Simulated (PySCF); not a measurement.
# C₇H₁₀O: a tour of settings

Aim: see how C₇H₁₀O (`C#C/C(C)=C(/C)CO`) answers to the choice of functional, basis, grid and SCF options, and what happens with inputs that are wrong on purpose.

Programs: PySCF 2.14.0, with density-fitted response routines of our own. Each step states its level of theory. These are calculated values for one molecule in the gas phase, unless marked as measured. Atoms are numbered from 0 throughout.

### Step 1. The starting structure

18 atoms, charge 0, multiplicity 1; geometry from: GFN2-xTB.

Bonds of the start (Å): C0–C1 1.20, C1–C2 1.42, C2–C3 1.50, C2–C4 1.34, C4–C5 1.50, C4–C6 1.51, C6–O7 1.41, C0–H8 1.05, C3–H9 1.09, C3–H10 1.09, C3–H11 1.09, C5–H12 1.09, C5–H13 1.09, C5–H14 1.09, C6–H15 1.10, C6–H16 1.10, O7–H17 0.96.

### Step 2. Spin-spin couplings: X3LYP/STO-3G

What the job is given:

```
{"job": {"kind": "j", "xc": "X3LYP", "basis": "STO-3G", "scf": {"diis": false, "conv": 0.01, "max_cycle": 83}}, "charge": 0, "multiplicity": 1}
C     -0.227784     3.037661    -0.344844
C      0.108308     1.889304    -0.234021
C      0.580950     0.566699    -0.059707
C      2.055556     0.439027     0.211958
C     -0.231701    -0.497634    -0.132613
C      0.261045    -1.893969     0.089289
C     -1.703566    -0.369035    -0.429552
O     -2.510679    -0.929098     0.588188
H     -0.543744     4.032411    -0.450212
H      2.227160    -0.016077     1.187511
H      2.532561     1.415553     0.195019
H      2.524497    -0.195007    -0.539541
H      0.865100    -2.226711    -0.755629
H     -0.584405    -2.568231     0.199487
H      0.881121    -1.956440     0.982735
H     -1.967281     0.683235    -0.600854
H     -1.948840    -0.941894    -1.330240
H     -2.327057    -0.463475     1.411368
```

Method: X3LYP/STO-3G indirect spin-spin coupling, non-relativistic, gas phase.

Command:

```
> OMP_NUM_THREADS=1 python probes_run.py task.json out
```

This one command runs all jobs of the session in turn.

The log of the run:

```text
final grid: 143384 points
cycle   1  E = -343.2621243276  dE =  1.234e+00  |g| = 4.542e-01  |ddm| = 5.580e+00
cycle   2  E = -343.2678084619  dE = -5.684e-03  |g| = 4.620e-01  |ddm| = 1.287e+00
cycle   3  E = -343.2768347062  dE = -9.026e-03  |g| = 4.261e-01  |ddm| = 1.186e+00
cycle   4  E = -343.2507901880  dE =  2.604e-02  |g| = 5.220e-01  |ddm| = 1.243e+00
cycle   5  E = -343.2093224545  dE =  4.147e-02  |g| = 6.447e-01  |ddm| = 1.408e+00
cycle   6  E = -342.9003875398  dE =  3.089e-01  |g| = 1.200e+00  |ddm| = 2.071e+00
cycle   7  E = -342.1395555605  dE =  7.608e-01  |g| = 1.814e+00  |ddm| = 3.378e+00
cycle   8  E = -338.3378294937  dE =  3.802e+00  |g| = 3.209e+00  |ddm| = 6.000e+00
cycle   9  E = -324.0126848045  dE =  1.433e+01  |g| = 4.371e+00  |ddm| = 1.209e+01
cycle  10  E = -277.6071811759  dE =  4.641e+01  |g| = 4.958e+00  |ddm| = 2.203e+01
[... 63 cycles left out ...]
cycle  74  E = -267.9873551306  dE =  2.089e+01  |g| = 4.252e+00  |ddm| = 2.738e+01
cycle  75  E = -288.8782908597  dE = -2.089e+01  |g| = 3.856e+00  |ddm| = 2.738e+01
cycle  76  E = -267.9880639276  dE =  2.089e+01  |g| = 4.253e+00  |ddm| = 2.738e+01
cycle  77  E = -288.8783365790  dE = -2.089e+01  |g| = 3.856e+00  |ddm| = 2.738e+01
cycle  78  E = -267.9888103668  dE =  2.089e+01  |g| = 4.253e+00  |ddm| = 2.738e+01
cycle  79  E = -288.8783841688  dE = -2.089e+01  |g| = 3.856e+00  |ddm| = 2.738e+01
cycle  80  E = -267.9896039220  dE =  2.089e+01  |g| = 4.253e+00  |ddm| = 2.738e+01
cycle  81  E = -288.8784341484  dE = -2.089e+01  |g| = 3.856e+00  |ddm| = 2.738e+01
cycle  82  E = -267.9904560965  dE =  2.089e+01  |g| = 4.254e+00  |ddm| = 2.738e+01
cycle  83  E = -288.8784871310  dE = -2.089e+01  |g| = 3.856e+00  |ddm| = 2.738e+01
SCF not converged, last energy = -288.8784871310
```

Wall time 9.4 s (1 thread of AMD EPYC 9R45, shared host); peak memory 0.44 GiB.

Diagnosis: The SCF swings between two densities 20.89 Eh apart: plain iteration without DIIS overshoots. Cure: turn DIIS on. Numbers printed on the way are no properties of the molecule.

### Step 3. J couplings: PBE0/IGLO-II

Settings changed since step 2:

```diff
@@ -1,2 +1,2 @@
-{"job": {"kind": "j", "xc": "X3LYP", "basis": "STO-3G", "scf": {"diis": false, "conv": 0.01, "max_cycle": 83}}, "charge": 0, "multiplicity": 1}
+{"job": {"kind": "j", "xc": "PBE0", "basis": "IGLO-II", "scf": {"max_cycle": 86}}, "charge": 0, "multiplicity": 1}
 C     -0.227784     3.037661    -0.344844
```

Method: PBE0/IGLO-II indirect spin-spin coupling, non-relativistic, gas phase.

The log of the run:

```text
final grid: 143384 points
cycle   1  E = -347.4704349695  dE =  1.054e+00  |g| = 7.104e-01  |ddm| = 3.406e+00
cycle   2  E = -347.4095867950  dE =  6.085e-02  |g| = 9.385e-01  |ddm| = 1.408e+00
cycle   3  E = -347.5672001404  dE = -1.576e-01  |g| = 1.235e-01  |ddm| = 9.369e-01
cycle   4  E = -347.5699332575  dE = -2.733e-03  |g| = 4.222e-02  |ddm| = 1.299e-01
cycle   5  E = -347.5702113740  dE = -2.781e-04  |g| = 2.652e-02  |ddm| = 4.413e-02
cycle   6  E = -347.5703802362  dE = -1.689e-04  |g| = 4.969e-03  |ddm| = 1.753e-02
cycle   7  E = -347.5703858036  dE = -5.567e-06  |g| = 9.692e-04  |ddm| = 3.610e-03
cycle   8  E = -347.5703860112  dE = -2.076e-07  |g| = 2.985e-04  |ddm| = 1.034e-03
cycle   9  E = -347.5703860297  dE = -1.852e-08  |g| = 1.562e-04  |ddm| = 3.579e-04
cycle  10  E = -347.5703860357  dE = -5.997e-09  |g| = 2.978e-05  |ddm| = 1.363e-04
cycle  11  E = -347.5703860359  dE = -2.017e-10  |g| = 7.216e-06  |ddm| = 3.117e-05
converged SCF energy = -347.5703860359

Indirect spin-spin couplings (Hz)
  i      j    bonds     total        FC       PSO       DSO        SD
  0 C    1 C    1    188.678   181.790     6.770     0.118         -
  0 C    2 C    2     12.375    12.758    -0.265    -0.117         -
  0 C    3 C    3      2.465     2.406     0.120    -0.062         -
  0 C    4 C    3      2.964     3.982    -0.950    -0.067         -
  0 C    5 C    4      0.205     0.194     0.080    -0.069         -
  0 C    6 C    4     -0.385    -0.406     0.029    -0.008         -
  0 C    7 O    5     -0.367    -0.424     0.037     0.021         -
  0 C    8 H    1    240.714   241.932    -1.710     0.492         -
  0 C    9 H    4     -0.788    -0.849     0.363    -0.302         -
  0 C   11 H    4     -0.750    -0.813     0.380    -0.318         -
  0 C   12 H    5      2.269     2.270     0.241    -0.243         -
  0 C   13 H    5      0.450     0.441     0.273    -0.263         -
  0 C   14 H    5      1.286     1.276     0.252    -0.242         -
  0 C   15 H    5      0.188     0.478    -0.516     0.226         -
  0 C   16 H    5      1.134     1.182     0.149    -0.197         -
  1 C    2 C    1     93.583    95.916    -2.620     0.286         -
  1 C    3 C    2      2.256     2.356    -0.119     0.019         -
  1 C    4 C    2      0.238    -0.074     0.288     0.024         -
  1 C    5 C    3      6.127     6.073     0.114    -0.059         -
  1 C    6 C    3      5.733     5.791    -0.127     0.069         -
  1 C    7 O    4      0.927     0.947    -0.031     0.011         -
  1 C    8 H    2     46.131    41.702     5.582    -1.153         -
  1 C    9 H    3      4.883     4.911     0.206    -0.234         -
  1 C   10 H    3      6.308     6.213    -0.183     0.277         -
  1 C   11 H    3      5.034     5.059     0.227    -0.252         -
  1 C   12 H    4     -5.225    -5.231     0.214    -0.208         -
  1 C   13 H    4      0.399     0.396     0.273    -0.270         -
  1 C   14 H    4     -3.127    -3.143     0.215    -0.199         -
  1 C   15 H    4     -0.417    -0.624    -0.392     0.600         -
  1 C   16 H    4     -2.585    -2.595     0.131    -0.121         -
  1 C   17 H    5      0.242     0.206    -0.087     0.123         -
  2 C    3 C    1     43.259    43.891    -0.874     0.242         -
  2 C    4 C    1     79.808    88.533    -9.024     0.300         -
  2 C    5 C    2      2.661     2.996    -0.337     0.003         -
  2 C    6 C    2      3.197     3.347    -0.175     0.025         -
  2 C    7 O    3     -1.028    -0.960    -0.095     0.026         -
  2 C    8 H    3      5.467     5.557     0.347    -0.437         -
  2 C    9 H    2     -8.144    -8.213     0.072    -0.004         -
  2 C   10 H    2     -5.986    -5.855    -0.092    -0.038         -
  2 C   11 H    2     -8.192    -8.227     0.036    -0.002         -
  2 C   12 H    3      5.893     6.091    -0.157    -0.041         -
  2 C   13 H    3      8.195     8.273     0.321    -0.399         -
  2 C   14 H    3      5.178     5.438    -0.334     0.074         -
  2 C   15 H    3      4.425     4.652    -0.422     0.195         -
  2 C   16 H    3      6.312     6.366     0.205    -0.258         -
  2 C   17 H    4     -0.199    -0.199    -0.051     0.051         -
  3 C    4 C    2      0.087     0.439    -0.351    -0.001         -
  3 C    5 C    3      4.034     4.078    -0.068     0.024         -
  3 C    6 C    3      3.300     3.296     0.062    -0.057         -
  3 C    7 O    4      0.450     0.446    -0.025     0.029         -
  3 C    8 H    4     -2.423    -2.382     0.234    -0.274         -
  3 C    9 H    1    117.486   115.833     0.913     0.740         -
  3 C   10 H    1    122.039   120.561     0.766     0.712         -
  3 C   11 H    1    118.620   116.990     0.892     0.738         -
  3 C   12 H    4     -2.085    -2.089    -0.076     0.080         -
  3 C   13 H    4      0.805     0.818     0.297    -0.310         -
  3 C   14 H    4     -0.821    -0.870    -0.183     0.232         -
  3 C   15 H    4     -0.484    -0.448     0.201    -0.236         -
  3 C   16 H    4     -0.950    -0.931     0.238    -0.257         -
  4 C    5 C    1     42.038    43.292    -1.500     0.247         -
  4 C    6 C    1     43.933    45.096    -1.456     0.293         -
  4 C    7 O    2      0.542    -0.003     0.555    -0.010         -
  4 C    8 H    4     -3.630    -3.185    -0.168    -0.277         -
  4 C    9 H    3      5.205     5.447    -0.247     0.005         -
  4 C   10 H    3      7.122     7.242     0.294    -0.414         -
  4 C   11 H    3      5.165     5.397    -0.258     0.027         -
  4 C   12 H    2     -9.191    -9.224     0.034    -0.001         -
  4 C   13 H    2     -6.722    -6.464    -0.276     0.017         -
  4 C   14 H    2     -7.807    -7.707    -0.090    -0.010         -
  4 C   15 H    2     -0.563    -0.284    -0.331     0.052         -
  4 C   16 H    2     -6.731    -6.661    -0.130     0.060         -
  4 C   17 H    3      0.837     0.789    -0.101     0.150         -
  5 C    6 C    2      2.612     2.715    -0.121     0.018         -
  5 C    7 O    3     -0.657    -0.756     0.102    -0.003         -
  5 C    8 H    5      0.756     0.799     0.202    -0.245         -
  5 C    9 H    4     -1.360    -1.370    -0.142     0.152         -
  5 C   10 H    4      1.048     1.069     0.297    -0.318         -
  5 C   11 H    4     -1.154    -1.182    -0.146     0.175         -
  5 C   12 H    1    116.145   114.372     1.006     0.767         -
  5 C   13 H    1    121.640   120.117     0.741     0.781         -
  5 C   14 H    1    117.582   115.865     0.933     0.785         -
  5 C   15 H    3      5.494     5.548     0.369    -0.424         -
  5 C   16 H    3      2.771     2.748    -0.011     0.034         -
  5 C   17 H    4     -0.175    -0.142     0.059    -0.092         -
  6 C    7 O    1     21.946    23.243    -1.188    -0.108         -
  6 C    8 H    5      0.373     0.409     0.089    -0.124         -
  6 C    9 H    4     -1.844    -1.811     0.174    -0.208         -
  6 C   10 H    4      0.495     0.525     0.231    -0.261         -
  6 C   11 H    4     -1.736    -1.718     0.172    -0.190         -
  6 C   12 H    3      1.926     1.974     0.133    -0.182         -
  6 C   13 H    3      4.674     4.699    -0.252     0.228         -
  6 C   14 H    3      4.359     4.399     0.270    -0.309         -
  6 C   15 H    1    133.039   132.211    -0.282     1.110         -
  6 C   16 H    1    132.470   131.579    -0.180     1.071         -
  6 C   17 H    2     -3.098    -3.222     0.605    -0.481         -
  7 O    8 H    6      0.458     0.431    -0.062     0.089         -
  7 O    9 H    5     -1.063    -1.049    -0.083     0.069         -
  7 O   11 H    5     -1.148    -1.158    -0.114     0.124         -
  7 O   12 H    4      0.764     0.763    -0.158     0.158         -
  7 O   13 H    4     -0.255    -0.264     0.183    -0.174         -
  7 O   14 H    4      0.546     0.511    -0.041     0.076         -
  7 O   15 H    2     -2.326    -1.892    -0.586     0.152         -
  7 O   16 H    2    -11.160   -10.411    -0.823     0.074         -
  7 O   17 H    1    -62.976   -51.759   -10.832    -0.386         -
  8 H    9 H    5      0.913     1.049     0.976    -1.113         -
  8 H   11 H    5      0.825     0.962     1.011    -1.148         -
  8 H   12 H    6     -2.559    -2.441     0.753    -0.871         -
  8 H   13 H    6     -0.351    -0.241     0.800    -0.910         -
  8 H   14 H    6     -1.517    -1.398     0.755    -0.875         -
  8 H   15 H    6     -0.231    -0.105    -0.148     0.021         -
  8 H   16 H    6     -1.396    -1.275     0.681    -0.801         -
  9 H   10 H    2    -14.539   -14.512     2.421    -2.448         -
  9 H   11 H    2    -17.860   -17.875     2.327    -2.312         -
  9 H   12 H    5      4.695     4.760     0.072    -0.137         -
  9 H   13 H    5      0.781     0.845     0.837    -0.901         -
  9 H   14 H    5      1.835     1.620    -2.122     2.338         -
  9 H   16 H    5      3.136     3.241     1.026    -1.132         -
  9 H   17 H    6     -0.173    -0.155    -0.174     0.156         -
 10 H   11 H    2    -14.050   -14.016     2.438    -2.472         -
 10 H   12 H    5      0.286     0.363     0.995    -1.072         -
 10 H   13 H    5      0.383     0.486     1.411    -1.515         -
 10 H   14 H    5      0.228     0.277     0.977    -1.026         -
 11 H   12 H    5      3.411     3.283    -1.549     1.677         -
 11 H   13 H    5      0.228     0.288     1.025    -1.085         -
 11 H   14 H    5      3.074     3.070    -0.613     0.617         -
 11 H   16 H    5      2.686     2.754     0.473    -0.541         -
 11 H   17 H    6     -0.245    -0.160     0.712    -0.796         -
 12 H   13 H    2    -15.331   -15.318     2.313    -2.326         -
 12 H   14 H    2    -19.176   -19.205     2.260    -2.231         -
 12 H   15 H    4     -0.872    -0.745     1.349    -1.476         -
 12 H   16 H    4     -2.934    -2.896    -0.118     0.080         -
 13 H   14 H    2    -13.477   -13.457     2.269    -2.289         -
 13 H   15 H    4      0.289     0.423     1.529    -1.663         -
 13 H   16 H    4     -0.382    -0.421    -0.944     0.982         -
 14 H   15 H    4      1.319     1.460     1.503    -1.644         -
 14 H   16 H    4     -1.502    -1.392     1.498    -1.608         -
 15 H   16 H    2    -13.122   -13.073     1.723    -1.772         -
 15 H   17 H    3      1.278     1.473     0.543    -0.738         -
 16 H   17 H    3     13.832    13.982     4.301    -4.451         -
```

Run time: 23 s. Hardware: 1 thread of AMD EPYC 9R45, shared host; peak memory 0.98 GiB.

The cap on cycles was not reached: the SCF converged in 11 cycles.

A choice of the couplings up to four bonds, sorted by the number of bonds, with means over like pairs; isotopes 13C, 1H, 17O:

```
   pair  bonds  J (Hz)  Fermi contact (Hz)  dihedral (°)
  C0–H8      1   240.7               241.9             –
  C0–C1      1   188.7               181.8             –
 C6–H15      1   132.8               131.9             –
  C3–H9      1   119.4               117.8             –
 C5–H12      1   118.5               116.8             –
  C1–C2      1    93.6                95.9             –
  C2–C4      1    79.8                88.5             –
 O7–H17      1   -63.0               -51.8             –
  C4–C6      1    43.9                45.1             –
  C1–H8      2    46.1                41.7             –
H12–H13      2   -16.0               -16.0             –
 H9–H10      2   -15.5               -15.5             –
H15–H16      2   -13.1               -13.1             –
  C0–C2      2    12.4                12.8             –
 C4–H12      2    -7.9                -7.8             –
  C2–H9      2    -7.4                -7.4             –
 O7–H15      2    -6.7                -6.2             –
 C4–H15      2    -3.6                -3.5             –
H15–H17      3     7.6                 7.7             –
 C2–H12      3     6.4                 6.6             –
  C1–C5      3     6.1                 6.1          -178
  C4–H9      3     5.8                 6.0             –
  C1–C6      3     5.7                 5.8             1
  C2–H8      3     5.5                 5.6             –
  C1–H9      3     5.4                 5.4             –
 C2–H15      3     5.4                 5.5             –
 C5–H15      3     4.1                 4.1             –
  C4–H8      4    -3.6                -3.2             –
 C1–H12      4    -2.7                -2.7             –
  C3–H8      4    -2.4                -2.4             –
 C1–H15      4    -1.5                -1.6             –
  C6–H9      4    -1.0                -1.0             –
```

The spin-dipole term was not solved, so all couplings lack that part.

The response was solved for the nuclei of C, H alone, so couplings that need other nuclei can be missing.

Quadrupole couplings from the field gradients of the same density:

```
atom  isotope  eQq/h (MHz)     η
  O7      17O         11.5  0.92
```

### Step 4. NMR shieldings: PW91/LANL2DZ

Settings changed since step 3:

```diff
@@ -1,2 +1,2 @@
-{"job": {"kind": "j", "xc": "PBE0", "basis": "IGLO-II", "scf": {"max_cycle": 86}}, "charge": 0, "multiplicity": 1}
+{"job": {"kind": "nmr", "xc": "PW91", "basis": "LANL2DZ", "pop": true, "scf": {"diis": false, "guess": "1e", "max_cycle": 100}}, "charge": 0, "multiplicity": 1}
 C     -0.227784     3.037661    -0.344844
```

Level: GIAO PW91/LANL2DZ NMR shielding, non-relativistic, gas phase.

The log of the run:

```text
final grid: 143384 points
cycle   1  E = -257.9972863712  dE =  3.257e+01  |g| = 6.077e+00  |ddm| = 1.857e+02
cycle   2  E = -249.4999748194  dE =  8.497e+00  |g| = 7.245e+00  |ddm| = 1.880e+02
cycle   3  E = -241.5403176885  dE =  7.960e+00  |g| = 7.918e+00  |ddm| = 5.760e+01
cycle   4  E = -232.8501837989  dE =  8.690e+00  |g| = 7.334e+00  |ddm| = 6.775e+01
cycle   5  E = -219.2152689434  dE =  1.363e+01  |g| = 6.580e+00  |ddm| = 7.188e+01
cycle   6  E = -237.5774223717  dE = -1.836e+01  |g| = 6.841e+00  |ddm| = 6.198e+01
cycle   7  E = -220.8551336383  dE =  1.672e+01  |g| = 6.930e+00  |ddm| = 6.074e+01
cycle   8  E = -193.3972175963  dE =  2.746e+01  |g| = 7.104e+00  |ddm| = 6.536e+01
cycle   9  E = -219.4314239655  dE = -2.603e+01  |g| = 6.710e+00  |ddm| = 7.306e+01
cycle  10  E = -193.3890482220  dE =  2.604e+01  |g| = 6.977e+00  |ddm| = 7.292e+01
[... 80 cycles left out ...]
cycle  91  E = -219.4156485587  dE = -2.603e+01  |g| = 6.710e+00  |ddm| = 7.292e+01
cycle  92  E = -193.3893110002  dE =  2.603e+01  |g| = 6.977e+00  |ddm| = 7.292e+01
cycle  93  E = -219.4156485587  dE = -2.603e+01  |g| = 6.710e+00  |ddm| = 7.292e+01
cycle  94  E = -193.3893110002  dE =  2.603e+01  |g| = 6.977e+00  |ddm| = 7.292e+01
cycle  95  E = -219.4156485587  dE = -2.603e+01  |g| = 6.710e+00  |ddm| = 7.292e+01
cycle  96  E = -193.3893110002  dE =  2.603e+01  |g| = 6.977e+00  |ddm| = 7.292e+01
cycle  97  E = -219.4156485587  dE = -2.603e+01  |g| = 6.710e+00  |ddm| = 7.292e+01
cycle  98  E = -193.3893110002  dE =  2.603e+01  |g| = 6.977e+00  |ddm| = 7.292e+01
cycle  99  E = -219.4156485587  dE = -2.603e+01  |g| = 6.710e+00  |ddm| = 7.292e+01
cycle 100  E = -193.3893110002  dE =  2.603e+01  |g| = 6.977e+00  |ddm| = 7.292e+01
SCF not converged, last energy = -193.3893110002
```

Wall time 56 s (1 thread of AMD EPYC 9R45, shared host); peak memory 0.47 GiB.

Why it failed: The SCF swings between two densities 26.03 Eh apart: plain iteration without DIIS overshoots. Cure: turn DIIS on. Numbers printed on the way are no properties of the molecule.

### Step 5. Shielding tensors: PBE0/pcX-1

Settings changed since step 4:

```diff
@@ -1,2 +1,2 @@
-{"job": {"kind": "nmr", "xc": "PW91", "basis": "LANL2DZ", "pop": true, "scf": {"diis": false, "guess": "1e", "max_cycle": 100}}, "charge": 0, "multiplicity": 1}
+{"job": {"kind": "nmr", "xc": "PBE0", "basis": "pcX-1", "pop": false, "scf": {"guess": "random", "max_cycle": 80}}, "charge": 0, "multiplicity": 1}
 C     -0.227784     3.037661    -0.344844
```

Level: PBE0/pcX-1.

The log of the run:

```text
KeyError: 'Element h (Z=1) not found in basis pcX-1 version 1'
```

Run time: 0.01 s. Hardware: 1 thread of AMD EPYC 9R45, shared host.

Why it failed: The basis pcX-1 has no functions for an element of the molecule, so the input was refused before any integral. Cure: choose a basis that covers all elements.

(Continued in part 2 of 2.)
